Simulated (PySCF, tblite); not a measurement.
# C2H9NSi: metal-cation adducts, part 2 of 3

tblite 0.8.0 and PySCF 2.14.0. Atoms count from 0. The steps go on from the part before.

## Step 7: Harmonic vibrations with GFN2-xTB

What the job is given:

```
{"job": {"kind": "ir", "xc": "GFN2-xTB", "basis": "xTB"}, "charge": 1, "multiplicity": 1}
C     -0.279860     1.433549     0.119522
N     -0.001926     0.042728     0.444934
C     -1.208246    -0.755670     0.291318
Si     1.458131    -0.636399    -0.289938
H     -0.597051     1.539504    -0.922926
H     -1.080965     1.818907     0.753199
H      0.615077     2.034027     0.268811
H     -1.558715    -0.746396    -0.745784
H     -1.009671    -1.786510     0.576712
H     -2.007518    -0.357601     0.919228
H      1.522343    -1.968576     0.322345
H      1.415457    -0.701118    -1.750054
H      2.500386     0.280708     0.193540
Cs     0.974711     0.057556     4.339947
```

Standard output:

```text
mode    cm-1     km/mol
  1      64.6      0.30
  2      68.7      0.47
  3      97.5      0.00
  4     168.7      0.07
  5     244.2      3.75
  6     249.6      0.83
  7     303.8      0.78
  8     317.1      1.89
  9     395.7      5.59
 10     552.4     38.13
 11     606.8     81.41
 12     656.3     88.18
 13     730.8    187.16
 14     778.5    148.69
 15     797.9    365.70
 16     991.0     53.07
 17    1037.8      0.59
 18    1078.9      0.04
 19    1131.7      3.68
 20    1165.2     25.04
 21    1240.4     38.64
 22    1414.1      3.79
 23    1425.5      1.36
 24    1467.8      0.02
 25    1480.7     16.66
 26    1487.9      6.39
 27    1497.8     14.00
 28    2176.1    266.13
 29    2202.2    269.98
 30    2268.3    252.91
 31    2932.2     72.15
 32    2933.5      6.24
 33    2970.5      3.62
 34    2974.4     36.28
 35    3017.4     24.77
 36    3020.2     21.50
ZPE 274.819  H(298)-E 300.463  G(298)-E 182.630 kJ/mol  S 395.21 J/(mol K)
```

The strongest bands and the atoms that carry them (share of the mass-weighted mode):

```csv
cm⁻¹,km/mol,atoms
607,81.4,"H10 42 %, H12 41 %"
656,88.2,"N1 30 %, Si3 26 %, C2 13 %, C0 13 %"
731,187.2,"H10 46 %, H12 46 %"
778,148.7,"H11 59 %, H10 19 %, H12 17 %"
798,365.7,"H12 35 %, H10 33 %, H11 23 %"
2176,266.1,H12 97 %
2202,270.0,H10 97 %
2268,252.9,H11 97 %
```

## Step 8: Optimising the geometry at PBE0-D3(BJ)/def2-SVP

This step treats C₂H₉CsNSi+, `CN(C)[SiH3].[Cs+]`.

The job, as its differences from that of step 7:

```diff
@@ -1,2 +1,2 @@
-{"job": {"kind": "ir", "xc": "GFN2-xTB", "basis": "xTB"}, "charge": 1, "multiplicity": 1}
+{"job": {"xc": "PBE0", "basis": "def2-SVP", "d3": "d3bj", "grid": 1, "kind": "geom"}, "charge": 1, "multiplicity": 1}
 C     -0.279860     1.433549     0.119522
```

Standard output:

```text
step   0  E = -445.40577199  max force = 0.014734
step   1  E = -445.40915377  max force = 0.002915
step   2  E = -445.40936308  max force = 0.001726
step   3  E = -445.41010140  max force = 0.004960
step   4  E = -445.41055455  max force = 0.005271
step   5  E = -445.41171615  max force = 0.007142
step   6  E = -445.41287170  max force = 0.011743
step   7  E = -445.41389105  max force = 0.010684
step   8  E = -445.41482197  max force = 0.004455
step   9  E = -445.41497461  max force = 0.003202
step  10  E = -445.41542647  max force = 0.002787
step  11  E = -445.41549417  max force = 0.001693
step  12  E = -445.41550341  max force = 0.000887
step  13  E = -445.41549920  max force = 0.000403
step  14  E = -445.41549793  max force = 0.000291
step  15  E = -445.41549761  max force = 0.000313
optimisation converged
```

Run time: 2.1 min. Hardware: 1 thread of Arm Neoverse V1, shared host; peak memory 0.58 GiB.

The steps of the relaxation:

```csv
step,energy from step 0 (eV),largest force component (eV/Å)
0,0.0000,0.7577
1,-0.0920,0.1499
2,-0.0977,0.0888
3,-0.1178,0.2551
4,-0.1301,0.2710
5,-0.1617,0.3673
6,-0.1932,0.6038
7,-0.2209,0.5494
8,-0.2463,0.2291
9,-0.2504,0.1647
10,-0.2627,0.1433
11,-0.2646,0.0871
12,-0.2648,0.0456
13,-0.2647,0.0207
14,-0.2647,0.0150
15,-0.2646,0.0161
```

Distances of close pairs at the start and the end, largest changes first:

```csv
bond,before (Å),after (Å),change (Å)
C2–Cs13,4.671,3.791,-0.879
N1–Cs13,4.016,3.150,-0.866
C0–Cs13,4.613,3.786,-0.827
Si3–H11,1.462,1.492,+0.030
Si3–H10,1.468,1.495,+0.027
Si3–H12,1.470,1.495,+0.025
C2–H9,1.092,1.105,+0.014
C0–H5,1.092,1.106,+0.014
```

The final coordinates are the input of the step that follows.

```csv
at the end point,value
point group (found at 0.08 Å tolerance),Cs
"rotational constants (GHz, main isotopes)","3.225, 0.783, 0.727"
```

## Step 9: Single point (C2H9CsNSi+): wB97X-D3(BJ)/def2-TZVP

Geometry: PBE0-D3(BJ)/def2-SVP.

What the job is given:

```
{"job": {"kind": "sp", "xc": "wB97X", "basis": "def2-TZVP", "d3": "d3bj", "grid": 2}, "charge": 1, "multiplicity": 1}
C     -0.261654     1.452964     0.184350
N      0.000067     0.049783     0.478017
C     -1.195820    -0.769142     0.325623
Si     1.489098    -0.622272    -0.204073
H     -0.628848     1.617903    -0.846516
H     -1.035545     1.855698     0.863374
H      0.650842     2.057059     0.310335
H     -1.614734    -0.735962    -0.698203
H     -0.981444    -1.823699     0.560954
H     -1.995670    -0.422153     1.005207
H      1.644901    -1.973105     0.416409
H      1.492530    -0.728683    -1.691988
H      2.589669     0.277712     0.256997
Cs     0.616408    -0.003542     3.566768
```

Standard output:

```text
coarse grid: 53008 points
cycle   1  E = -446.0370954858  dE = -2.968e+00  |g| = 3.977e-01  |ddm| = 3.012e+00
cycle   2  E = -446.0624278505  dE = -2.533e-02  |g| = 2.647e-01  |ddm| = 5.856e-01
cycle   3  E = -446.0752594047  dE = -1.283e-02  |g| = 8.120e-02  |ddm| = 1.907e-01
cycle   4  E = -446.0765889528  dE = -1.330e-03  |g| = 1.564e-02  |ddm| = 6.161e-02
cycle   5  E = -446.0766518423  dE = -6.289e-05  |g| = 2.930e-03  |ddm| = 1.474e-02
cycle   6  E = -446.0766556606  dE = -3.818e-06  |g| = 8.441e-04  |ddm| = 5.595e-03
final grid: 109096 points
cycle   7  E = -446.0766841143  dE = -3.845e-07  |g| = 5.745e-04  |ddm| = 3.019e-03
cycle   8  E = -446.0766841712  dE = -5.688e-08  |g| = 4.255e-04  |ddm| = 7.933e-04
cycle   9  E = -446.0766842142  dE = -4.298e-08  |g| = 6.373e-05  |ddm| = 2.711e-04
cycle  10  E = -446.0766842164  dE = -2.181e-09  |g| = 4.318e-05  |ddm| = 1.324e-04
converged SCF energy = -446.0766842164
```

It took 15 s on 1 thread of Arm Neoverse V1, shared host; peak memory 0.99 GiB.

## Step 10: Geometry optimisation with GFN2-xTB

This step treats C2H9KNSi+, `CN(C)[SiH3].[K+]`.

What the job is given:

```
{"job": {"kind": "relax", "xc": "GFN2-xTB", "basis": "xTB"}, "charge": 1, "multiplicity": 1}
C     -0.258900     1.440700     0.192900
N     -0.054900     0.035900     0.254100
C     -1.227600    -0.776100     0.275700
Si     1.480400    -0.645900    -0.198300
H     -0.765200     1.754000    -0.738100
H     -0.939300     1.781500     1.016200
H      0.672900     2.006300     0.271500
H     -1.815700    -0.664400    -0.662600
H     -0.997100    -1.841300     0.407600
H     -1.923900    -0.474800     1.106800
H      1.578700    -2.018800     0.439100
H      1.691200    -0.843000    -1.656800
H      2.550600     0.246000     0.340400
K      0.648400     0.224700     3.055400
```

Standard output:

```text
step      E/eV     max force
  0    -364.00984    1.450
  1    -364.06719    0.615
  2    -364.08433    0.294
  3    -364.09389    0.280
  4    -364.10176    0.291
  5    -364.10941    0.246
  6    -364.11600    0.217
  7    -364.12224    0.208
  8    -364.12706    0.190
  9    -364.13026    0.153
 10    -364.13297    0.139
 11    -364.13599    0.153
 12    -364.13966    0.226
 13    -364.14410    0.254
 14    -364.14876    0.241
 15    -364.15353    0.192
 16    -364.15838    0.187
 17    -364.16302    0.177
 18    -364.16692    0.144
 19    -364.17001    0.140
 20    -364.17240    0.141
 21    -364.17485    0.145
 22    -364.17796    0.171
 23    -364.18188    0.184
 24    -364.18712    0.230
 25    -364.19304    0.195
 26    -364.19813    0.233
 27    -364.20255    0.187
 28    -364.20729    0.179
 29    -364.21172    0.191
 30    -364.21448    0.152
 31    -364.21695    0.134
 32    -364.21907    0.137
 33    -364.22111    0.131
 34    -364.22246    0.087
 35    -364.22357    0.096
 36    -364.22520    0.120
 37    -364.22811    0.217
 38    -364.23249    0.266
 39    -364.23662    0.191
 40    -364.23870    0.087
 41    -364.23947    0.084
 42    -364.24018    0.126
 43    -364.24145    0.154
 44    -364.24345    0.136
 45    -364.29161    0.490
 46    -364.24416    0.070
 47    -364.24392    0.044
 48    -364.27309    0.502
 49    -364.24400    0.045
 50    -364.24395    0.037
 51    -364.24411    0.066
 52    -364.24551    0.137
 53    -364.24410    0.056
 54    -364.24407    0.047
 55    -364.24416    0.073
 56    -364.27713    0.489
 57    -364.24417    0.073
 58    -364.24418    0.069
 59    -364.24426    0.109
 60    -364.24416    0.074
 61    -364.24415    0.078
 62    -364.24423    0.119
 63    -364.24411    0.086
 64    -364.24409    0.090
 65    -364.24343    0.152
 66    -364.22148    0.389
 67    -364.24358    0.124
 68    -364.24378    0.100
 69    -364.23662    0.227
 70    -364.24380    0.091
 71    -364.24376    0.086
 72    -364.24384    0.095
 73    -364.24388    0.099
 74    -364.24407    0.124
 75    -364.24430    0.156
 76    -364.24453    0.187
 77    -364.24466    0.199
 78    -364.24483    0.190
 79    -364.24066    0.131
 80    -364.24531    0.152
 81    -364.24566    0.115
 82    -364.24509    0.033
 83    -364.24594    0.075
 84    -364.24599    0.064
 85    -364.24606    0.053
 86    -364.24614    0.053
 87    -364.24639    0.067
 88    -364.24675    0.105
 89    -364.24739    0.175
 90    -364.26275    0.497
 91    -364.24719    0.126
 92    -364.24677    0.073
 93    -364.24835    0.245
 94    -364.23576    0.270
 95    -364.24861    0.228
 96    -364.25563    0.380
 97    -364.24790    0.164
 98    -364.24745    0.112
 99    -364.27274    0.619
100    -364.24744    0.109
101    -364.24658    0.045
102    -364.24908    0.246
103    -364.23601    0.279
104    -364.24915    0.237
105    -364.26066    0.456
106    -364.24826    0.174
107    -364.24780    0.127
108    -364.23636    0.279
109    -364.24868    0.199
110    -364.25238    0.326
111    -364.24795    0.134
112    -364.24729    0.072
113    -364.26690    0.518
114    -364.24659    0.043
115    -364.24443    0.086
116    -364.24815    0.143
117    -364.25099    0.278
118    -364.24729    0.068
119    -364.24489    0.067
120    -364.24881    0.183
121    -364.27153    0.529
122    -364.24799    0.122
123    -364.24735    0.069
124    -364.27288    0.529
125    -364.24735    0.068
126    -364.24621    0.039
127    -364.24941    0.211
128    -364.23586    0.275
129    -364.24945    0.205
130    -364.26284    0.464
131    -364.24843    0.145
132    -364.24783    0.098
133    -364.22714    0.399
134    -364.24785    0.095
135    -364.24901    0.172
136    -364.24161    0.163
137    -364.25315    0.288
138    -364.24173    0.158
139    -364.20125    0.621
140    -364.24156    0.163
141    -364.24714    0.057
142    -364.24910    0.153
143    -364.23478    0.288
144    -364.24916    0.151
145    -364.25789    0.356
146    -364.24810    0.095
147    -364.24714    0.051
148    -364.27112    0.515
149    -364.24713    0.050
150    -364.24572    0.037
151    -364.25098    0.205
152    -364.23923    0.202
153    -364.25102    0.198
154    -364.28972    0.574
155    -364.22711    1.047
156    -364.29122    0.631
157    -364.29223    0.593
158    -364.29435    0.560
159    -364.30128    0.474
160    -364.30470    0.476
161    -364.30957    0.440
162    -364.31465    0.348
163    -364.32008    0.224
164    -364.32557    0.174
165    -364.33045    0.174
166    -364.33267    0.238
167    -364.33521    0.150
168    -364.33676    0.143
169    -364.33865    0.202
170    -364.33966    0.206
171    -364.34064    0.183
172    -364.34164    0.167
173    -364.34318    0.182
174    -364.34519    0.165
175    -364.34724    0.112
176    -364.34845    0.066
177    -364.34899    0.045
178    -364.34925    0.033
179    -364.34939    0.032
180    -364.34951    0.032
181    -364.34962    0.027
182    -364.34973    0.021
183    -364.34981    0.021
184    -364.34985    0.019
185    -364.34989    0.019
186    -364.34993    0.018
187    -364.34998    0.018
188    -364.35001    0.014
189    -364.35003    0.014
190    -364.35005    0.013
191    -364.35006    0.012
192    -364.35009    0.011
193    -364.35010    0.011
194    -364.35012    0.012
195    -364.35015    0.015
196    -364.35018    0.013
197    -364.35021    0.013
198    -364.35024    0.012
199    -364.35026    0.011
200    -364.35027    0.010
```

Along the way: (not every step is listed) (the energy doesn't fall at every step)

```csv
step,energy from step 0 (eV),largest force (eV/Å)
0,0.0000,1.4499
1,-0.0573,0.6147
2,-0.0745,0.2940
3,-0.0840,0.2797
4,-0.0919,0.2907
5,-0.0996,0.2464
6,-0.1062,0.2174
7,-0.1124,0.2076
8,-0.1172,0.1896
26,-0.1883,0.2330
44,-0.2336,0.1360
62,-0.2344,0.1192
80,-0.2355,0.1516
98,-0.2376,0.1118
116,-0.2383,0.1429
134,-0.2380,0.0953
152,-0.2294,0.2019
170,-0.3298,0.2060
188,-0.3402,0.0145
195,-0.3403,0.0147
196,-0.3403,0.0127
197,-0.3404,0.0134
198,-0.3404,0.0116
199,-0.3404,0.0110
200,-0.3404,0.0102
```

Distances of close pairs at the start and the end, largest changes first:

```csv
bond,before (Å),after (Å),change (Å)
C0–K13,3.240,4.220,+0.980
Si3–K13,3.469,4.250,+0.781
N1–K13,2.894,3.536,+0.641
Si3–H10,1.517,1.468,-0.049
C0–N1,1.421,1.456,+0.035
C2–H9,1.125,1.091,-0.035
C0–H5,1.121,1.091,-0.031
N1–Si3,1.740,1.770,+0.030
```

The end geometry stands in the next job.

## Step 11: Harmonic vibrations with GFN2-xTB

What the job is given:

```
{"job": {"kind": "ir", "xc": "GFN2-xTB", "basis": "xTB"}, "charge": 1, "multiplicity": 1}
C     -0.272281     1.441150     0.122103
N      0.000814     0.051692     0.461028
C     -1.207128    -0.743541     0.290984
Si     1.454975    -0.628443    -0.283782
H     -0.585495     1.538186    -0.922233
H     -1.074336     1.832398     0.749018
H      0.623075     2.040349     0.269721
H     -1.546356    -0.726798    -0.749711
H     -1.011085    -1.775378     0.572913
H     -2.011912    -0.347649     0.911681
H      1.531026    -1.948196     0.354938
H      1.394061    -0.719286    -1.739612
H      2.490604     0.302482     0.177649
K      0.853665    -0.092104     3.889111
```

Standard output:

```text
mode    cm-1     km/mol
  1      57.1      2.02
  2      61.9      2.52
  3     132.3      4.48
  4     163.0      0.04
  5     247.1      4.95
  6     251.2      1.08
  7     304.8      1.02
  8     321.3      1.94
  9     397.1      5.60
 10     551.3     37.25
 11     607.8     83.61
 12     659.1     91.38
 13     727.6    197.87
 14     777.4    142.59
 15     797.3    355.70
 16     988.7     52.72
 17    1037.6      0.48
 18    1079.4      0.08
 19    1132.5      4.22
 20    1162.3     26.09
 21    1239.2     39.04
 22    1414.1      4.55
 23    1425.5      1.20
 24    1468.3      0.16
 25    1481.2     16.07
 26    1489.7      6.58
 27    1499.2     15.54
 28    2195.6    262.41
 29    2206.7    267.14
 30    2287.3    237.27
 31    2933.8     48.51
 32    2935.3     16.69
 33    2979.5      1.68
 34    2983.4     35.64
 35    3022.5     20.89
 36    3023.7     28.32
ZPE 275.392  H(298)-E 300.932  G(298)-E 187.448 kJ/mol  S 380.63 J/(mol K)
```

Which atoms move in the most intense modes:

```csv
cm⁻¹,km/mol,atoms
608,83.6,"H12 42 %, H10 41 %"
659,91.4,"N1 31 %, Si3 26 %, C2 12 %, C0 12 %"
728,197.9,"H12 47 %, H10 45 %"
777,142.6,"H11 59 %, H10 18 %, H12 18 %"
797,355.7,"H10 35 %, H12 34 %, H11 22 %"
2196,262.4,H10 97 %
2207,267.1,H12 97 %
2287,237.3,H11 97 %
```

## Step 12: Optimising the geometry at PBE0-D3(BJ)/def2-SVP

This step treats C2H9KNSi+, `CN(C)[SiH3].[K+]`.

The job, as its differences from that of step 11:

```diff
@@ -1,2 +1,2 @@
-{"job": {"kind": "ir", "xc": "GFN2-xTB", "basis": "xTB"}, "charge": 1, "multiplicity": 1}
+{"job": {"xc": "PBE0", "basis": "def2-SVP", "d3": "d3bj", "grid": 1, "kind": "geom"}, "charge": 1, "multiplicity": 1}
 C     -0.272281     1.441150     0.122103
```

Standard output:

```text
step   0  E = -1024.91681352  max force = 0.012934
step   1  E = -1024.92042574  max force = 0.002286
step   2  E = -1024.92070865  max force = 0.004491
step   3  E = -1024.92291741  max force = 0.012437
step   4  E = -1024.92498193  max force = 0.007789
step   5  E = -1024.91034589  max force = 0.050109
step   6  E = -1024.92525626  max force = 0.008654
step   7  E = -1024.92662861  max force = 0.001531
step   8  E = -1024.92675805  max force = 0.002409
step   9  E = -1024.92680269  max force = 0.000458
step  10  E = -1024.92679512  max force = 0.000129
step  11  E = -1024.92680150  max force = 0.000101
optimisation converged
```

It took 85 s on 1 thread of Arm Neoverse V1, shared host; peak memory 0.66 GiB.

Step by step: (the energy doesn't fall at every step)

```csv
step,energy from step 0 (eV),largest force component (eV/Å)
0,0.0000,0.6651
1,-0.0983,0.1176
2,-0.1060,0.2309
3,-0.1661,0.6395
4,-0.2223,0.4005
5,0.1760,2.5767
6,-0.2297,0.4450
7,-0.2671,0.0787
8,-0.2706,0.1239
9,-0.2718,0.0236
10,-0.2716,0.0066
11,-0.2718,0.0052
```

Close pairs (by a distance rule), those that changed most:

```csv
bond,before (Å),after (Å),change (Å)
N1–K13,3.536,2.768,-0.768
Si3–K13,4.250,3.659,-0.591
Si3–H11,1.460,1.491,+0.031
Si3–H10,1.468,1.494,+0.026
Si3–H12,1.467,1.493,+0.026
C0–H5,1.091,1.105,+0.015
C2–H9,1.091,1.105,+0.015
C2–H8,1.087,1.102,+0.014
```

The next job starts from the end point, and lists it.

```csv
at the end point,value
"rotational constants (GHz, main isotopes)","3.301, 1.578, 1.378"
```

(Part 2 of 3 ends here.)
